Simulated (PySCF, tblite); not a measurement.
**C4H15GaOSi2: geometry, infrared bands and NMR shifts**

What infrared bands and NMR shifts should C4H15GaOSi2 (`C[O][GaH][C@H](C[SiH3])[SiH2]C`) show?

The runs use tblite 0.8.0 and PySCF 2.14.0, with density-fitted response routines of our own; the level of theory stands in each step. All values are computed, except where a source is named. Atoms are numbered from 0 throughout.

## 1. Starting geometry

23 atoms, charge 0, multiplicity 1; geometry from: force field or distance geometry start.

Bonds of the start (Å): C0–O1 1.41, O1–Ga2 1.94, Ga2–C3 1.94, C3–C4 1.51, C4–Si5 1.89, C3–Si6 1.87, Si6–C7 1.87, C0–H8 1.12, C0–H9 1.12, C0–H10 1.11, Ga2–H11 1.64, C3–H12 1.11, C4–H13 1.11, C4–H14 1.09, Si5–H15 1.47, Si5–H16 1.47, Si5–H17 1.47, Si6–H18 1.49, Si6–H19 1.48, C7–H20 1.12, C7–H21 1.12, C7–H22 1.08.

## 2. Relaxing the molecule with GFN2-xTB

Job settings and geometry (Å):

```
{"job": {"kind": "relax", "xc": "GFN2-xTB", "basis": "xTB"}, "charge": 0, "multiplicity": 1}
C      3.660400     0.373000    -0.427000
O      2.643600     0.219700    -1.393900
Ga     1.284400    -0.319400    -0.114600
C     -0.612900     0.023500     0.109900
C     -1.219900     1.173600     0.883500
Si    -0.700600     2.814600     0.114600
Si    -1.217700    -1.643800     0.702900
C     -2.269700    -2.488900    -0.588500
H      4.653500     0.197200    -0.920200
H      3.509800    -0.378100     0.383900
H      3.598800     1.380500     0.029700
H      2.013300    -1.541500     0.707100
H     -0.927900     0.147500    -0.946600
H     -0.776900     1.167500     1.898200
H     -2.306600     1.152500     0.964100
H     -1.615500     3.172900    -0.980000
H      0.650300     2.676700    -0.439400
H     -0.660300     3.875800     1.126800
H     -2.018800    -1.510100     1.953600
H     -0.107700    -2.572100     1.024800
H     -2.990000    -3.160800    -0.062000
H     -2.913100    -1.739400    -1.124000
H     -1.681000    -2.993900    -1.347000
```

Started as:

```bash
$ OMP_NUM_THREADS=1 python probes_run.py task.json out
```

This one command runs all jobs of the session in turn.

The log of the run:

```text
step      E/eV     max force
  0    -677.14162    1.901
  1    -677.36512    1.060
  2    -677.48406    0.703
  3    -677.53346    0.622
  4    -677.58135    0.881
  5    -677.63270    0.803
  6    -677.68289    0.483
  7    -677.71650    0.406
  8    -677.75218    0.560
  9    -677.79480    0.732
 10    -677.83897    0.640
 11    -677.87160    0.372
 12    -677.88969    0.246
 13    -677.90315    0.327
 14    -677.92285    0.432
 15    -677.94753    0.420
 16    -677.96930    0.303
 17    -677.98564    0.326
 18    -677.99991    0.287
 19    -678.01335    0.276
 20    -678.02645    0.271
 21    -678.03883    0.241
 22    -678.05175    0.286
 23    -678.06608    0.306
 24    -678.08044    0.284
 25    -678.09094    0.226
 26    -678.09726    0.200
 27    -678.10235    0.204
 28    -678.10664    0.215
 29    -678.11184    0.157
 30    -678.11811    0.165
 31    -678.12247    0.183
 32    -678.13046    0.194
 33    -678.13661    0.155
 34    -678.14091    0.114
 35    -678.14339    0.112
 36    -678.14551    0.100
 37    -678.14753    0.097
 38    -678.14923    0.092
 39    -678.15063    0.087
 40    -678.15206    0.091
 41    -678.15366    0.099
 42    -678.15530    0.090
 43    -678.15688    0.094
 44    -678.15854    0.085
 45    -678.16040    0.118
 46    -678.16242    0.121
 47    -678.16422    0.081
 48    -678.16578    0.088
 49    -678.16750    0.104
 50    -678.17020    0.145
 51    -678.17387    0.162
 52    -678.17813    0.160
 53    -678.18153    0.147
 54    -678.18516    0.148
 55    -678.18836    0.134
 56    -678.19473    0.203
 57    -678.20010    0.213
 58    -678.20554    0.146
 59    -678.20942    0.118
 60    -678.21194    0.234
 61    -678.21522    0.153
 62    -678.21839    0.111
 63    -678.22385    0.136
 64    -678.22645    0.122
 65    -678.23127    0.136
 66    -678.23464    0.126
 67    -678.23825    0.125
 68    -678.24138    0.128
 69    -678.24433    0.122
 70    -678.24731    0.106
 71    -678.25030    0.110
 72    -678.25291    0.105
 73    -678.25658    0.126
 74    -678.26011    0.130
 75    -678.26330    0.163
 76    -678.26515    0.259
 77    -678.26858    0.142
 78    -678.27099    0.086
 79    -678.27315    0.091
 80    -678.27534    0.098
 81    -678.27826    0.104
 82    -678.28093    0.098
 83    -678.28300    0.081
 84    -678.28466    0.072
 85    -678.28635    0.118
 86    -678.28788    0.086
 87    -678.28950    0.062
 88    -678.29047    0.076
 89    -678.29232    0.088
 90    -678.29427    0.109
 91    -678.29635    0.112
 92    -678.29784    0.074
 93    -678.29892    0.064
 94    -678.29993    0.075
 95    -678.30114    0.088
 96    -678.30249    0.099
 97    -678.30391    0.117
 98    -678.30542    0.114
 99    -678.30716    0.140
100    -678.30910    0.100
101    -678.31127    0.145
102    -678.31355    0.110
103    -678.31629    0.100
104    -678.31781    0.092
105    -678.31958    0.087
106    -678.32114    0.096
107    -678.32288    0.094
108    -678.32469    0.096
109    -678.32673    0.094
110    -678.32890    0.087
111    -678.33077    0.089
112    -678.33218    0.103
113    -678.33335    0.060
114    -678.33457    0.074
115    -678.33576    0.084
116    -678.33761    0.117
117    -678.33980    0.117
118    -678.34224    0.124
119    -678.34486    0.126
120    -678.34783    0.133
121    -678.35116    0.184
122    -678.35455    0.175
123    -678.35752    0.104
124    -678.35959    0.111
125    -678.36059    0.221
126    -678.36376    0.122
127    -678.36630    0.099
128    -678.37054    0.090
129    -678.37282    0.090
130    -678.37446    0.083
131    -678.37692    0.095
132    -678.37890    0.101
133    -678.38235    0.113
134    -678.38600    0.129
135    -678.38866    0.096
136    -678.39013    0.068
137    -678.39114    0.080
138    -678.39186    0.061
139    -678.39235    0.067
140    -678.39281    0.053
141    -678.39352    0.061
142    -678.39460    0.088
143    -678.39602    0.098
144    -678.39779    0.083
145    -678.40019    0.137
146    -678.40365    0.178
147    -678.40786    0.161
148    -678.41124    0.118
149    -678.41294    0.116
150    -678.41428    0.100
151    -678.41583    0.091
152    -678.41960    0.098
153    -678.42217    0.111
154    -678.42435    0.076
155    -678.42561    0.071
156    -678.42656    0.062
157    -678.42727    0.051
158    -678.42793    0.057
159    -678.42855    0.050
160    -678.42916    0.049
161    -678.43003    0.056
162    -678.43127    0.067
163    -678.43281    0.085
164    -678.43421    0.080
165    -678.43545    0.066
166    -678.43687    0.090
167    -678.43878    0.107
168    -678.44136    0.114
169    -678.44429    0.134
170    -678.44678    0.126
171    -678.44904    0.096
172    -678.45106    0.092
173    -678.45350    0.093
174    -678.45552    0.088
175    -678.45703    0.070
176    -678.45797    0.062
177    -678.45885    0.060
178    -678.45979    0.065
179    -678.46080    0.055
180    -678.46144    0.063
181    -678.46195    0.048
182    -678.46242    0.041
183    -678.46280    0.037
184    -678.46306    0.037
185    -678.46324    0.032
186    -678.46342    0.027
187    -678.46360    0.031
188    -678.46376    0.024
189    -678.46388    0.016
190    -678.46396    0.015
191    -678.46403    0.018
192    -678.46410    0.017
193    -678.46418    0.018
194    -678.46425    0.015
195    -678.46431    0.016
196    -678.46435    0.017
197    -678.46441    0.016
198    -678.46449    0.017
199    -678.46459    0.021
200    -678.46470    0.028
201    -678.46483    0.030
202    -678.46498    0.028
203    -678.46515    0.023
204    -678.46530    0.021
205    -678.46542    0.017
206    -678.46551    0.017
207    -678.46561    0.018
208    -678.46573    0.020
209    -678.46584    0.019
210    -678.46593    0.019
211    -678.46601    0.016
212    -678.46609    0.023
213    -678.46620    0.026
214    -678.46634    0.021
215    -678.46647    0.025
216    -678.46658    0.020
217    -678.46666    0.020
218    -678.46676    0.024
219    -678.46687    0.019
220    -678.46698    0.016
221    -678.46708    0.021
222    -678.46717    0.020
223    -678.46729    0.021
224    -678.46742    0.023
225    -678.46753    0.020
226    -678.46761    0.019
227    -678.46770    0.020
228    -678.46782    0.024
229    -678.46799    0.032
230    -678.46817    0.031
231    -678.46831    0.026
232    -678.46842    0.027
233    -678.46854    0.026
234    -678.46866    0.022
235    -678.46878    0.026
236    -678.46890    0.024
237    -678.46902    0.023
238    -678.46918    0.024
239    -678.46933    0.022
240    -678.46941    0.031
241    -678.46951    0.023
242    -678.46958    0.018
243    -678.46971    0.019
244    -678.46981    0.021
245    -678.46993    0.024
246    -678.47006    0.022
247    -678.47024    0.034
248    -678.47048    0.035
249    -678.47074    0.039
250    -678.47096    0.032
251    -678.47110    0.045
252    -678.47130    0.029
253    -678.47150    0.027
254    -678.47177    0.025
255    -678.47185    0.021
256    -678.47195    0.017
257    -678.47198    0.014
258    -678.47202    0.016
259    -678.47208    0.019
260    -678.47214    0.018
261    -678.47218    0.016
262    -678.47222    0.014
263    -678.47226    0.016
264    -678.47232    0.015
265    -678.47238    0.015
266    -678.47243    0.016
267    -678.47246    0.013
268    -678.47248    0.012
269    -678.47250    0.008
```

Relaxation path: (not every step is listed)

```csv
step,energy from step 0 (eV),largest force (eV/Å)
0,0.0000,1.9012
1,-0.2235,1.0603
2,-0.3424,0.7033
3,-0.3918,0.6219
4,-0.4397,0.8809
5,-0.4911,0.8032
6,-0.5413,0.4826
7,-0.5749,0.4056
8,-0.6106,0.5603
33,-0.9950,0.1549
58,-1.0639,0.1456
83,-1.1414,0.0811
108,-1.1831,0.0960
133,-1.2407,0.1128
158,-1.2863,0.0572
183,-1.3212,0.0369
208,-1.3241,0.0203
233,-1.3269,0.0260
258,-1.3304,0.0157
264,-1.3307,0.0145
265,-1.3308,0.0150
266,-1.3308,0.0156
267,-1.3308,0.0127
268,-1.3309,0.0117
269,-1.3309,0.0075
```

Distances of close pairs at the start and the end, largest changes first:

```csv
bond,before (Å),after (Å),change (Å)
O1–Ga2,1.943,1.725,-0.217
Ga2–C3,1.941,2.061,+0.120
Ga2–H11,1.643,1.566,-0.078
C7–H21,1.124,1.087,-0.036
C7–H20,1.117,1.085,-0.032
Si6–C7,1.868,1.899,+0.031
C3–Si6,1.870,1.901,+0.031
C0–H8,1.123,1.094,-0.029
```

The next job starts from the end point, and lists it.

## 3. Infrared spectrum with GFN2-xTB

Job settings and geometry (Å):

```
{"job": {"kind": "ir", "xc": "GFN2-xTB", "basis": "xTB"}, "charge": 0, "multiplicity": 1}
C      3.272407     0.600875    -1.361187
O      2.369187    -0.135477    -0.572790
Ga     0.971986    -0.625840     0.313041
C     -0.961317     0.079480     0.193920
C     -1.218771     1.304885     1.073526
Si     0.105174     2.648860     0.829157
Si    -2.075475    -1.402722     0.612317
C     -1.556670    -2.822899    -0.536716
H      3.207175     0.283634    -2.406095
H      4.290412     0.425390    -1.001989
H      3.059077     1.671946    -1.304073
H      1.468728    -1.841572     1.165336
H     -1.111106     0.365078    -0.856812
H     -1.228012     1.003446     2.124975
H     -2.218778     1.694476     0.860643
H      0.274276     2.922800    -0.604606
H      1.365745     2.153550     1.418582
H     -0.316322     3.873578     1.516107
H     -3.489061    -1.051724     0.390700
H     -1.892315    -1.784230     2.023628
H     -2.158767    -3.711902    -0.382618
H     -1.649020    -2.536077    -1.581508
H     -0.513305    -3.088569    -0.357586
```

The log of the run:

```text
mode    cm-1     km/mol
  1      15.8      0.05
  2      40.6      0.22
  3      43.7      0.06
  4      62.4      0.28
  5      67.9      0.17
  6      86.8      0.03
  7     109.7      2.29
  8     118.1      0.72
  9     124.6     16.54
 10     158.1      0.93
 11     170.0     18.36
 12     180.2      7.17
 13     245.2      3.63
 14     257.1      2.78
 15     339.4     48.44
 16     390.6      7.77
 17     441.4     51.25
 18     480.5     26.71
 19     506.6     91.34
 20     530.4     70.75
 21     559.8     76.12
 22     591.0     37.07
 23     662.3    200.67
 24     725.2     35.50
 25     755.3      4.22
 26     762.3     93.53
 27     764.4     44.96
 28     775.8     38.91
 29     782.3    329.30
 30     784.4    448.69
 31     798.9    144.77
 32     822.3     70.37
 33     836.1    215.11
 34     974.4     41.64
 35    1051.3      9.45
 36    1096.4     47.50
 37    1102.2    207.81
 38    1135.4      3.61
 39    1137.3      0.76
 40    1217.7      8.46
 41    1277.6      3.32
 42    1362.1     13.93
 43    1413.2      1.61
 44    1468.8      0.23
 45    1477.4      4.31
 46    1482.5      2.99
 47    1484.0      1.16
 48    1486.0      1.01
 49    1585.7    577.16
 50    2130.2    238.07
 51    2174.1    351.01
 52    2185.0    262.78
 53    2211.3    280.90
 54    2247.5    365.08
 55    2849.1     43.07
 56    2927.2     56.70
 57    2928.9     51.14
 58    2933.1     47.09
 59    2946.7     48.53
 60    2947.0     39.48
 61    2969.4     43.89
 62    3021.7     21.89
 63    3053.1     24.57
```

The strongest bands and the atoms that carry them (share of the mass-weighted mode):

```
cm⁻¹  km/mol                                   atoms
 782   329.3  H18 18 %, H19 17 %, H17 12 %, H15 11 %
 784   448.7  H17 16 %, H16 14 %, Si5 13 %, H15 10 %
1586   577.2                                H11 97 %
2130   238.1                                H16 97 %
2174   351.0                      H19 85 %, H18 11 %
2185   262.8                      H18 86 %, H19 12 %
2211   280.9                                H15 96 %
2248   365.1                                H17 97 %
```

## 4. NMR shieldings: PBE0/pcSseg-1

Same as in step 3 but for these lines:

```diff
@@ -1,2 +1,2 @@
-{"job": {"kind": "ir", "xc": "GFN2-xTB", "basis": "xTB"}, "charge": 0, "multiplicity": 1}
+{"job": {"kind": "nmr", "xc": "PBE0", "basis": "pcSseg-1"}, "charge": 0, "multiplicity": 1}
 C      3.272407     0.600875    -1.361187
```

Level: GIAO PBE0/pcSseg-1 NMR shielding, non-relativistic, gas phase.

The log of the run:

```text
coarse grid: 83224 points
cycle   1  E = -2739.2703312194  dE = -1.572e-01  |g| = 1.267e+00  |ddm| = 4.286e+00
cycle   2  E = -2738.7119798348  dE =  5.584e-01  |g| = 2.100e+00  |ddm| = 2.247e+00
cycle   3  E = -2739.4441265072  dE = -7.321e-01  |g| = 4.243e-01  |ddm| = 1.798e+00
cycle   4  E = -2739.4766229678  dE = -3.250e-02  |g| = 1.027e-01  |ddm| = 3.536e-01
cycle   5  E = -2739.4781038246  dE = -1.481e-03  |g| = 3.307e-02  |ddm| = 1.115e-01
cycle   6  E = -2739.4783728347  dE = -2.690e-04  |g| = 9.616e-03  |ddm| = 4.234e-02
cycle   7  E = -2739.4783955011  dE = -2.267e-05  |g| = 2.079e-03  |ddm| = 1.021e-02
cycle   8  E = -2739.4783963530  dE = -8.519e-07  |g| = 6.156e-04  |ddm| = 2.483e-03
final grid: 173768 points
cycle   9  E = -2739.4783863538  dE = -3.866e-08  |g| = 7.925e-04  |ddm| = 2.623e-03
cycle  10  E = -2739.4783861940  dE =  1.598e-07  |g| = 1.109e-03  |ddm| = 1.788e-03
cycle  11  E = -2739.4783865163  dE = -3.223e-07  |g| = 1.545e-04  |ddm| = 1.121e-03
cycle  12  E = -2739.4783865212  dE = -4.932e-09  |g| = 1.757e-05  |ddm| = 1.223e-04
cycle  13  E = -2739.4783865213  dE = -6.867e-11  |g| = 7.967e-06  |ddm| = 2.203e-05
converged SCF energy = -2739.4783865213

GIAO shielding tensors (ppm)
atom      isotropic    diamagn.    paramagn.     s11        s22        s33       span
  0 C      127.299     240.458    -113.159     96.020    102.753    183.124     87.104
  1 O      238.076     404.731    -166.655    112.702    203.996    397.532    284.830
  2 Ga    1397.200    2644.317   -1247.117   1233.141   1276.281   1682.178    449.037
  3 C      164.616     259.319     -94.703    140.227    168.803    184.818     44.591
  4 C      178.709     250.229     -71.520    167.308    175.326    193.492     26.184
  5 Si     410.938     880.255    -469.317    378.240    389.995    464.579     86.339
  6 Si     384.592     881.697    -497.105    353.314    366.495    433.967     80.653
  7 C      192.334     255.525     -63.191    188.385    189.073    199.545     11.160
  8 H       27.340      28.821      -1.481     22.852     24.856     34.311     11.459
  9 H       27.184      26.977       0.208     22.787     24.662     34.104     11.317
 10 H       27.255      29.654      -2.399     22.466     25.935     33.364     10.898
 11 H       26.065      31.031      -4.966     18.904     21.645     37.646     18.742
 12 H       30.870      36.740      -5.870     27.749     30.016     34.845      7.096
 13 H       30.700      31.943      -1.243     26.070     29.952     36.078     10.008
 14 H       30.480      30.758      -0.278     24.552     28.834     38.055     13.503
 15 H       27.805      30.708      -2.903     24.982     26.381     32.051      7.068
 16 H       27.815      30.513      -2.697     24.442     27.904     31.100      6.658
 17 H       27.487      28.835      -1.348     23.554     24.803     34.104     10.550
 18 H       27.300      29.938      -2.638     23.633     25.470     32.798      9.165
 19 H       27.436      30.562      -3.126     24.465     25.904     31.940      7.476
 20 H       31.532      27.768       3.764     26.577     27.549     40.470     13.893
 21 H       31.725      32.483      -0.758     27.166     29.869     38.139     10.973
 22 H       31.461      33.047      -1.586     25.938     31.604     36.841     10.903
```

It took 60 s on 1 thread of Arm Neoverse V2, shared host; peak memory 1.1 GiB.

Shifts follow as δ = σ(reference) − σ, with reference shieldings (ppm) from runs at the same level and on the same kind of geometry: ¹H TMS 31.72, ¹³C TMS 186.9, ²⁹Si TMS 349.2, ¹⁷O H2O 336.1. The references are single molecules in the gas phase, so shifts against H2O, NH3, PH3, H3PO4 or CFCl3 are not on the usual liquid scales and can be off by tens of ppm. Atoms listed in one row are averaged.

```csv
atoms,environment,σ (ppm),δ (ppm)
C0,methyl carbon bonded to O,127.3,59.6
C3,sp3 CH bonded to Ga and Si,164.6,22.3
C4,sp3 CH2 bonded to Si,178.7,8.2
C7,methyl carbon bonded to Si,192.3,-5.4
H11,"hydrogen on a Ga bonded to C, O",26.07,5.65
"H8, H9, H10",hydrogen on a methyl carbon bonded to O,27.26,4.46
H18,hydrogen on a silicon bonded to 2 C,27.30,4.42
H19,hydrogen on a silicon bonded to 2 C,27.44,4.28
"H15, H16, H17",hydrogen on a silicon bonded to C,27.70,4.01
H14,hydrogen on an sp3 CH2 bonded to Si,30.48,1.24
H13,hydrogen on an sp3 CH2 bonded to Si,30.70,1.02
H12,hydrogen on an sp3 CH bonded to Ga and Si,30.87,0.85
"H20, H21, H22",hydrogen on a methyl carbon bonded to Si,31.57,0.14
O1,"oxygen bonded to C, Ga",238.1,98.0
Ga2,"Ga bonded to C, O, H",1397,–
Si6,"silicon bonded to 2 C, 2 H",384.6,-35.4
Si5,"silicon bonded to C, 3 H",410.9,-61.8
```

Charges from the same density, by scheme (e):

```
atoms  Mulliken    IAO  Hirshfeld  ESP fit
   C0      0.04  -0.18      -0.04    -0.18
   O1     -0.78  -0.59      -0.30    -0.43
  Ga2      0.82   0.72       0.47     0.69
   C3     -0.87  -0.64      -0.21    -0.32
   C4     -0.46  -0.51      -0.16    -0.30
  Si5      0.47   0.59       0.31     0.39
  Si6      0.68   0.76       0.32     0.56
   C7     -0.65  -0.71      -0.21    -0.63
```

Mayer bond orders: C0–O1 0.90, O1–Ga2 0.86, Ga2–C3 0.79, C3–C4 1.00, C4–Si5 0.92, C3–Si6 0.87, Si6–C7 0.94.

## 5. What came out

| quantity | value |
| --- | --- |
| strongest single infrared mode (GFN2-xTB) | 1586 cm⁻¹, 577 km/mol |
| zero-point energy (GFN2-xTB) | 103.3 kcal/mol |
| ¹³C shifts against TMS (PBE0/pcSseg-1) | 59.6, 22.3, 8.2, -5.4 ppm |
| ¹H shifts against TMS (PBE0/pcSseg-1, means over atoms taken as alike) | 5.65, 4.46, 4.42, 4.28, 4.01, 1.24, 1.02, 0.85, 0.14 ppm |
| ¹⁷O shifts against H2O (PBE0/pcSseg-1) | 98.0 ppm |
| ²⁹Si shifts against TMS (PBE0/pcSseg-1) | -35.4, -61.8 ppm |
| shieldings of Ga (PBE0/pcSseg-1) | Ga2 1397.2 ppm |

In words: Relaxing lowered the energy by 1.331 eV in 269 steps; the close pair that moved most is O1–Ga2, from 1.943 to 1.725 Å. No mode is imaginary among the 63: a minimum at this level. The strongest single mode, at 1586 cm⁻¹, moves mainly H11. Unscaled tight-binding wavenumbers are off by several per cent, some by more. Its intensities can rank the bands wrongly. The most deshielded carbon is C0 (methyl carbon bonded to O), at 59.6 ppm: deshielded by the electronegative neighbour. At PBE0/pcSseg-1: The widest tensor belongs to Ga2: span 449 ppm, with a paramagnetic part of -1247 ppm. Spin-orbit coupling is left out, which matters for shieldings and couplings at and beside the heavy atoms.
